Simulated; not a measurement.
# CO on a two-dimensional sheet of PtS₂ of the 1T type: a line through an energy map, part 3 of 4

How does the energy of CO on a two-dimensional sheet of PtS₂ of the 1T type (12 atoms of substrate and one adsorbate in a 2 × 2 cell) vary with tilt of the C13-O14 axis from the surface normal, at height of C13 above the plane of S5 = 1.87 Å?

DFT PBE+D3(BJ), scalar-relativistic, plane waves, PAW. The steps go on from the part before.

## 5. Grid point (45°, 1.87 Å)

Input file input.yaml:

```yaml
crystal:
  lattice:
    - [7.0826093988, 0.0, 0.0]
    - [-3.5413046994, 6.1337196644, 0.0]
    - [0.0, 0.0, 20.4838788224]
  atoms:
    - { symbol: Pt, position: [0.0, 0.0, 0.2559056054] }
    - { symbol: Pt, position: [0.0, 0.5, 0.2559056054] }
    - { symbol: Pt, position: [0.5, 0.0, 0.2559056054] }
    - { symbol: Pt, position: [0.5, 0.5, 0.2559056054] }
    - { symbol: S, position: [0.1666666667, 0.3333333333, 0.3165356951] }
    - { symbol: S, position: [0.1666666667, 0.8333333333, 0.3165356951] }
    - { symbol: S, position: [0.6666666667, 0.3333333333, 0.3165356951] }
    - { symbol: S, position: [0.6666666667, 0.8333333333, 0.3165356951] }
    - { symbol: S, position: [0.3333333333, 0.1666666667, 0.1952755157] }
    - { symbol: S, position: [0.3333333333, 0.6666666667, 0.1952755157] }
    - { symbol: S, position: [0.8333333333, 0.1666666667, 0.1952755157] }
    - { symbol: S, position: [0.8333333333, 0.6666666667, 0.1952755157] }
    - { symbol: C, position: [0.4166666667, 0.8333333333, 0.4078269987] }
    - { symbol: O, position: [0.5324776369, 0.8333333333, 0.4478703847] }
basis:
  ecutwfc: 420
kpoints:
  mp_grid: { grid: [6, 6, 1] }
hamiltonian:
  xc: pbe
  pseudopotentials: { kind: paw, paw: { folder: soft_1 } }
  dispersion: d3bj
scf:
  occupations: { method: gaussian, width: 0.05 }
output:
  forces: true
  eigenvalues: true
  write_density: true
  write_potential: true
  elf: true
  volumetric_format: npy
efield:
  axis: 3
  dipole_correction: true
  ramp_width: 0.04
```

The run is started by

```bash
$ dft run input.yaml --threads 2 --pin off --max-ram 6144MiB --backend cpu --events-out ev --progress --plain --runs-dir out
```

Standard output:

```text
[... 45 lines left out ...]
SCF 1 converged in 13 iterations: F = -58139.108854 eV  dr2 = 2.11e-8
WARN: The output density's exchange-correlation potential varies sharply where the density is thin. Do not read a vacuum level from v_tot or v_xc, or from such a field of the output density. On a cell that repeats whose density bears no net charge and no dipole along the vacuum's axis use v_es (v_loc + v_h of the components); under efield.dipole_correction with no amplitude use v_es + v_field, which holds any external_charges[].barrier, or the levels of the report's work_function block, which leave it out; under a non-zero efield.amplitude the vacuum is tilted and has no level; on a cell that repeats and bears such a dipole with no correction it is tilted too, and efield.dipole_correction with no amplitude gives each side of its ramp a level where efield: is served; in a cell that repeats whose density bears a net charge (total_charge, or a fill off its count) it is curved and has none; of a slab under crystal.periodic whose density bears no net charge use v_es, which has a level on each side, short of where the two are joined; of another it falls or rises all the way out and has none; of a slab beside external_charges read slab_vacuum_level instead, which it has where they leave it neutral. The grid or the basis barely resolves most such structure, and the values can differ between equally converged runs; as a rule a tighter scf.convergence.dr2_threshold does not remove it. Where the density itself ripples (under the LDA too) a higher basis.ecutwfc lessens it. The files hold the spikes' plane waves up to the density's cutoff. Files: v_tot_of_output_density and the like, and their columns of v_z.tsv (output.write_potential); v_xc_of_output_density and the like, and their columns of v_comp_z.tsv (output.write_potential_components). Measured: with its Gaussian average of σ = 0.25 Å subtracted twice, the exchange-correlation potential is over 0.1 eV at 212 of the grid points where the equally averaged density (valence and model cores) is under 1e-3 e/Å³, and 0.416 eV at the most among them, at an averaged density of 8.9e-4 e/Å³. The input density's (outcome.potential() and, of a run that writes arrays, v_tot and v_xc) is over 0.1 eV, so measured, at 196 points of its own thin density, 0.417 eV at the most. See output.write_potential in the manual, Limitations
SCF converged after 13 iterations
Free energy (F): -58139.108854 eV
Harris-Foulkes:  -58139.108854 eV  (|F-HF|=1.12e-8)
Internal energy: -58139.108854 eV  (E = F + TS)
E sigma→0 (E₀):  -58139.108854 eV
Fermi energy:    -1.004901 eV
Dipole field:    D = 0.010183 V/Å  (p = 0.050079 e·Å, saw-weighted, corrected)
Work function:   Φ+ = 5.1867 eV   Φ− = 5.3953 eV
Levels:          The Fermi level and band energies are counted from a zero that moves with the ramp; work functions are not
--- Per-component energies (eV) ---
  E_band       = -2816.248282
  E_kinetic    = 3468.263923
  E_local      = -86353.169736  (includes V_loc(G=0)·N_el)
  E_nonlocal   = 1166.835744
  E_hartree    = 41091.800566
  E_xc         = -1752.309488
  E_vxc        = -1887.124549  (∫ρ·V_xc dr)
  E_paw        = -43063.710462  (= ΣΔE_a)
  E_vpaw       = -1396.054992  (= ΣTr[D̂ρ^β])
  E_aug_tail   = 0.005155  (compensation charges beyond the density's cutoff)
  E_efield     = 0.000255  (sawtooth field / dipole correction)
  E_vefield    = 1.414201  (∫n·V_field dr)
  E_ewald      = 27306.751926
  E_disp       = -3.576738  (pairwise vdW)
  E_smearing   = -0.000000  (= −TS)
  E_closure    = -0.000000  (closes the sum)
  Σ components = -58139.108854   (vs F -58139.108854, Δ=0.00e0)
--- Forces (eV/Å), atoms counted from 1 ---
  atom   1  Pt     0.14159905    -0.14425790    -0.20975134
  atom   2  Pt     0.05596290    -0.00519227     0.02546567
  atom   3  Pt    -0.00821140    -0.00017241    -0.01928568
  atom   4  Pt    -0.05414740    -0.01913787     0.00730782
  atom   5  S      0.01790738    -0.04231332     0.02083711
  atom   6  S     -1.01164429     0.23498177    -0.70835930
  atom   7  S      0.00470918    -0.01413946    -0.00551317
  atom   8  S      0.53030190     0.01887672    -0.86620689
  atom   9  S      0.04826592    -0.01332732     0.02548549
  atom  10  S     -0.00556801    -0.01441956     0.00704206
  atom  11  S     -0.21865357     0.09623139    -0.13655924
  atom  12  S      0.01876432     0.03404354     0.03514172
  atom  13  C      2.38482841    -0.16086111     2.59553978
  atom  14  O     -1.90413125     0.02968983    -0.77114064
  max |Σ_I F_I| component: 1.69e-5 eV/Å
--- Band table (eV; the first three rows and the last of 20) ---
  k-point 0: bands = ["-100.6077", "-100.5955", "-100.5670", "-100.4481", "-54.7698", "-54.7606", "-54.7522", "-54.7501", "-54.7256", "-54.7194", "-54.6752", "-54.6569", "-54.6296", "-54.6257", "-54.6055", "-54.5026", "-24.7108", "-16.0615", "-14.4827", "-14.4340", "-14.4145", "-14.0825", "-14.0354", "-14.0031", "-13.8550", "-10.0683", "-8.4868", "-8.3973", "-8.3823", "-7.7818", "-7.5387", "-7.5262", "-7.4538", "-7.2504", "-6.9873", "-6.9758", "-6.9534", "-6.4450", "-6.0524", "-6.0062", "-5.9303", "-5.8120", "-5.7794", "-4.9384", "-4.8513", "-4.8286", "-4.1502", "-4.1219", "-4.1098", "-4.1021", "-4.0797", "-4.0391", "-3.9731", "-3.9552", "-3.9056", "-3.6521", "-3.6420", "-3.6224", "-3.4273", "-3.4142", "-3.2338", "-2.7704", "-2.2761", "-2.2324", "-2.1363", "0.7259", "0.8537", "0.9276", "0.9583", "1.0145", "1.0691", "1.2127", "1.2540", "1.6094", "2.0048", "3.4437", "3.5117", "3.5570", "3.8172"]
  k-point 1: bands = ["-100.6077", "-100.5955", "-100.5670", "-100.4481", "-54.7688", "-54.7602", "-54.7530", "-54.7501", "-54.7259", "-54.7194", "-54.6751", "-54.6569", "-54.6296", "-54.6258", "-54.6056", "-54.5026", "-24.7107", "-15.9738", "-14.5703", "-14.4422", "-14.4156", "-14.0923", "-14.0526", "-14.0338", "-13.8714", "-10.0671", "-8.3745", "-8.2552", "-8.1633", "-7.7570", "-7.5340", "-7.4735", "-7.4459", "-7.2038", "-7.0305", "-7.0180", "-6.9658", "-6.5276", "-6.2733", "-6.1108", "-5.9044", "-5.7126", "-5.6690", "-5.0167", "-4.9477", "-4.9174", "-4.7557", "-4.7107", "-4.5985", "-4.0898", "-4.0383", "-4.0324", "-3.9900", "-3.9622", "-3.7652", "-3.4297", "-3.3865", "-3.3214", "-3.1427", "-2.9711", "-2.9509", "-2.8668", "-2.2583", "-2.1810", "-1.8984", "0.5682", "0.6576", "0.7192", "0.7896", "0.8420", "0.8874", "0.9604", "1.1066", "1.6871", "2.0016", "3.5933", "3.6331", "3.7379", "3.9553"]
  k-point 2: bands = ["-100.6077", "-100.5955", "-100.5670", "-100.4481", "-54.7662", "-54.7595", "-54.7554", "-54.7501", "-54.7265", "-54.7193", "-54.6751", "-54.6569", "-54.6296", "-54.6262", "-54.6057", "-54.5026", "-24.7107", "-15.7219", "-14.9082", "-14.4262", "-14.3930", "-14.0959", "-14.0852", "-14.0633", "-13.9149", "-10.0653", "-8.1501", "-7.9055", "-7.7301", "-7.6201", "-7.4940", "-7.3995", "-7.3243", "-7.1699", "-7.0806", "-7.0331", "-6.9655", "-6.7066", "-6.4115", "-6.2846", "-6.0735", "-5.7054", "-5.6150", "-5.5117", "-5.4758", "-5.4366", "-5.0806", "-5.0117", "-4.9320", "-4.1037", "-4.0425", "-3.9920", "-3.9637", "-3.7980", "-3.6629", "-3.2607", "-3.2121", "-3.1060", "-2.7995", "-2.4382", "-2.4208", "-2.3936", "-2.1751", "-2.0959", "-1.7648", "0.0306", "0.1150", "0.1692", "0.3186", "0.6620", "0.7162", "0.8208", "0.9030", "1.8065", "2.0055", "3.8349", "4.0509", "4.2835", "4.3077"]
  k-point 19: bands = ["-100.6077", "-100.5955", "-100.5670", "-100.4481", "-54.7655", "-54.7588", "-54.7570", "-54.7489", "-54.7270", "-54.7196", "-54.6751", "-54.6569", "-54.6297", "-54.6259", "-54.6061", "-54.5026", "-24.7107", "-15.3485", "-15.3292", "-14.4140", "-14.3873", "-14.1387", "-14.1102", "-13.9855", "-13.9719", "-10.0551", "-7.9814", "-7.6809", "-7.6186", "-7.4721", "-7.4416", "-7.3027", "-7.2085", "-7.1482", "-7.1362", "-7.0769", "-6.8300", "-6.6058", "-6.5941", "-6.5383", "-6.2196", "-6.0311", "-5.7978", "-5.7300", "-5.6778", "-5.6174", "-5.1738", "-5.1169", "-4.6461", "-4.0527", "-4.0278", "-4.0189", "-3.9689", "-3.8794", "-3.8063", "-3.2113", "-3.1483", "-2.4458", "-2.4230", "-2.3557", "-2.3372", "-2.2102", "-2.1908", "-2.1355", "-1.8485", "-0.1860", "-0.1640", "-0.1208", "0.2075", "0.5339", "0.6230", "0.7819", "0.8213", "1.7578", "2.1873", "4.1853", "4.3720", "4.6051", "4.6310"]
```

Run time: 3.5 min. Hardware: 2 threads of Arm Neoverse N1, shared host; peak memory 1.7 GiB.

From the log: gap on the mesh 1.49 eV; ionisation potential 5.93 eV (top face), 6.14 eV (bottom face); electron affinity 4.44 eV (top face), 4.65 eV (bottom face); dipole along +c 0.050 e·Å per cell.

Plane-averaged electrostatic potential energy of an electron across the slab, counted from the valence-band top:

(z (Å), V (eV)): (0.00, 6.14), (0.28, 6.14), (0.57, 6.14), (0.85, 6.14), (1.14, 6.14), (1.42, 6.13), (1.71, 6.10), (2.28, 5.94), (2.56, 5.65), (2.84, 4.96), (3.13, 3.29), (3.41, -0.62), (3.70, -4.55), (3.98, -6.31), (4.27, -7.37), (4.55, -9.09), (4.84, -11.37), (5.12, -13.34), (5.41, -13.17), (5.97, -8.82), (6.26, -7.24), (6.54, -6.18), (6.83, -4.21), (7.11, -0.08), (7.40, 3.32), (7.68, 4.39), (7.97, 4.12), (8.25, 3.59), (8.53, 3.51), (8.82, 3.59), (9.10, 3.86), (9.67, 5.08), (9.96, 5.73), (10.24, 5.87), (10.53, 5.91), (10.81, 5.93), (11.10, 5.93), (11.38, 5.93), (11.66, 5.93), (11.95, 5.93), (12.23, 5.93), (12.52, 5.93), (12.80, 5.93), (13.37, 5.93), (13.66, 5.93), (13.94, 5.93), (14.22, 5.93), (14.51, 5.93), (14.79, 5.93), (15.08, 5.93)

Density in a lattice plane of the grid's cell (edges 7.08 and 20.48 Å, at 0.833 of the third edge), which holds S and C and O.

Ten even steps from '0' (0.00 e/Å³) to '9' (6.77 e/Å³):
```
00000000
00000000
00000000
00000000
00000000
00000000
00000000
00000000
00000000
00000000
00009200
00021000
01000100
01100110
00000000
00000000
00000000
00000000
00000000
00000000
```
Columns run along the first of these edges and rows up along the second, over one cell in 8 and 20 even steps from the bottom left corner. Atoms in the plane (fractional): S at (0.17, 0.32), S at (0.67, 0.32), C at (0.42, 0.41), O at (0.53, 0.45).

ELF in the same plane.

Values, 12 rows by 6 columns:
```
0.00 0.00 0.00 0.00 0.00 0.00
0.00 0.00 0.00 0.00 0.00 0.00
0.00 0.00 0.00 0.00 0.00 0.00
0.00 0.00 0.00 0.00 0.00 0.00
0.00 0.00 0.00 0.00 0.00 0.00
0.00 0.01 0.09 0.67 0.42 0.00
0.04 0.04 0.91 0.82 0.23 0.01
0.54 0.35 0.32 0.40 0.34 0.56
0.24 0.22 0.24 0.24 0.23 0.24
0.53 0.01 0.52 0.52 0.01 0.52
0.02 0.00 0.02 0.02 0.00 0.02
0.00 0.00 0.00 0.00 0.00 0.00
```
Columns run along the first of these edges and rows up along the second, over one cell in 6 and 12 even steps from the bottom left corner. Atoms in the plane (fractional): S at (0.17, 0.32), S at (0.67, 0.32), C at (0.42, 0.41), O at (0.53, 0.45).

Both are smooth fields of the valence electrons: close to the nuclei they are not physical.

Outside the cores ELF peaks at 0.98 beside C, off the lines to its neighbours, 0.6 Å from C; 0.95 beside S, off the lines to its neighbours, 1.0 Å from S; 0.91 beside O, off the lines to its neighbours, 0.6 Å from O.

## 6. Variant: mp_grid.shift [0.5, 0.5, 0.0], ecutwfc left out

Edit input.yaml of step 5 so:

```diff
@@ -20,6 +20,4 @@
     - { symbol: O, position: [0.5324776369, 0.8333333333, 0.4478703847] }
-basis:
-  ecutwfc: 420
 kpoints:
-  mp_grid: { grid: [6, 6, 1] }
+  mp_grid: { grid: [6, 6, 1], shift: [0.5, 0.5, 0.0] }
 hamiltonian:
@@ -33,6 +31,2 @@
   eigenvalues: true
-  write_density: true
-  write_potential: true
-  elf: true
-  volumetric_format: npy
 efield:
```

The run is started by

```bash
$ dft run input.yaml --threads 2 --pin off --max-ram 6144MiB --backend cpu --events-out ev --progress --plain --runs-dir out
```

Standard output, shortened:

```text
Warning: RAYON_NUM_THREADS=2 ignored (pool sized by the plan → 2); use --threads N
[...]
[... 6 set-up lines as earlier in the session ...]
[...]
  atom   1  Pt     0.14160033    -0.14422211    -0.20971423
  atom   2  Pt     0.05600793    -0.00520887     0.02550689
  atom   3  Pt    -0.00822143    -0.00019231    -0.01926783
  atom   4  Pt    -0.05415713    -0.01915797     0.00731347
  atom   5  S      0.01789274    -0.04228943     0.02081551
  atom   6  S     -1.01163239     0.23499230    -0.70836388
  atom   7  S      0.00470999    -0.01413677    -0.00553508
  atom   8  S      0.53030212     0.01887469    -0.86620081
[...]
--- Band table (eV; the first three rows and the last of 18) ---
[...]
```

Run time: 3.1 min. Hardware: 2 threads of Arm Neoverse N1, shared host; peak memory 1.6 GiB.

```
    run     ending  energy change  gap (eV)  force (eV/Å)  cycles     time
 step 5  converged              0      1.49          3.53      13  3.5 min
variant  converged   0.0 meV/atom      1.53          3.53      13  3.1 min
```

Changing the k-point mesh moves the energy by 0.0 meV/atom, and the gap on the mesh goes from 1.49 to 1.53 eV. The energy is not variational in the mesh, so the sign tells nothing. A gap read on a mesh depends on which points the mesh holds, and a coarse mesh shifts the density too.

## 7. Point (60°, 1.87 Å)

Edit input.yaml of step 5 so:

```diff
@@ -19,3 +19,3 @@
     - { symbol: C, position: [0.4166666667, 0.8333333333, 0.4078269987] }
-    - { symbol: O, position: [0.5324776369, 0.8333333333, 0.4478703847] }
+    - { symbol: O, position: [0.5585055585, 0.8333333333, 0.4361419485] }
 basis:
@@ -33,6 +33,2 @@
   eigenvalues: true
-  write_density: true
-  write_potential: true
-  elf: true
-  volumetric_format: npy
 efield:
```

The run is started by

```bash
$ dft run input.yaml --threads 2 --pin off --max-ram 6144MiB --backend cpu --events-out ev --progress --plain --runs-dir out
```

Standard output, shortened:

```text
[...]
SCF converged after 13 iterations
Free energy (F): -58138.786079 eV
[...]
E sigma→0 (E₀):  -58138.786079 eV
Fermi energy:    -0.945820 eV
Dipole field:    D = 0.017266 V/Å  (p = 0.084909 e·Å, saw-weighted, corrected)
Work function:   Φ+ = 5.0379 eV   Φ− = 5.3915 eV
Levels:          The Fermi level and band energies are counted from a zero that moves with the ramp; work functions are not
[...]
  atom   2  Pt     0.05196541     0.00465124     0.00520965
  atom   3  Pt    -0.03326505     0.01857680    -0.00416871
  atom   4  Pt    -0.03235660     0.01509570    -0.03130154
  atom   5  S      0.00982095    -0.03138883     0.03006901
  atom   6  S     -1.02966896     0.18333336    -0.74105335
  atom   7  S      0.00119732    -0.00184465    -0.00854025
  atom   8  S      1.03800375     0.01503330    -1.65456964
[...]
--- Band table (eV; the first three rows and the last of 20) ---
[...]
```

Run time: 3.2 min. Hardware: 2 threads of Arm Neoverse N1, shared host; peak memory 1.6 GiB.

Read from this run: gap on the mesh 1.50 eV; ionisation potential 5.79 eV (top face), 6.14 eV (bottom face); electron affinity 4.29 eV (top face), 4.64 eV (bottom face); dipole along +c 0.085 e·Å per cell.

(Part 3 of 4 ends here.)
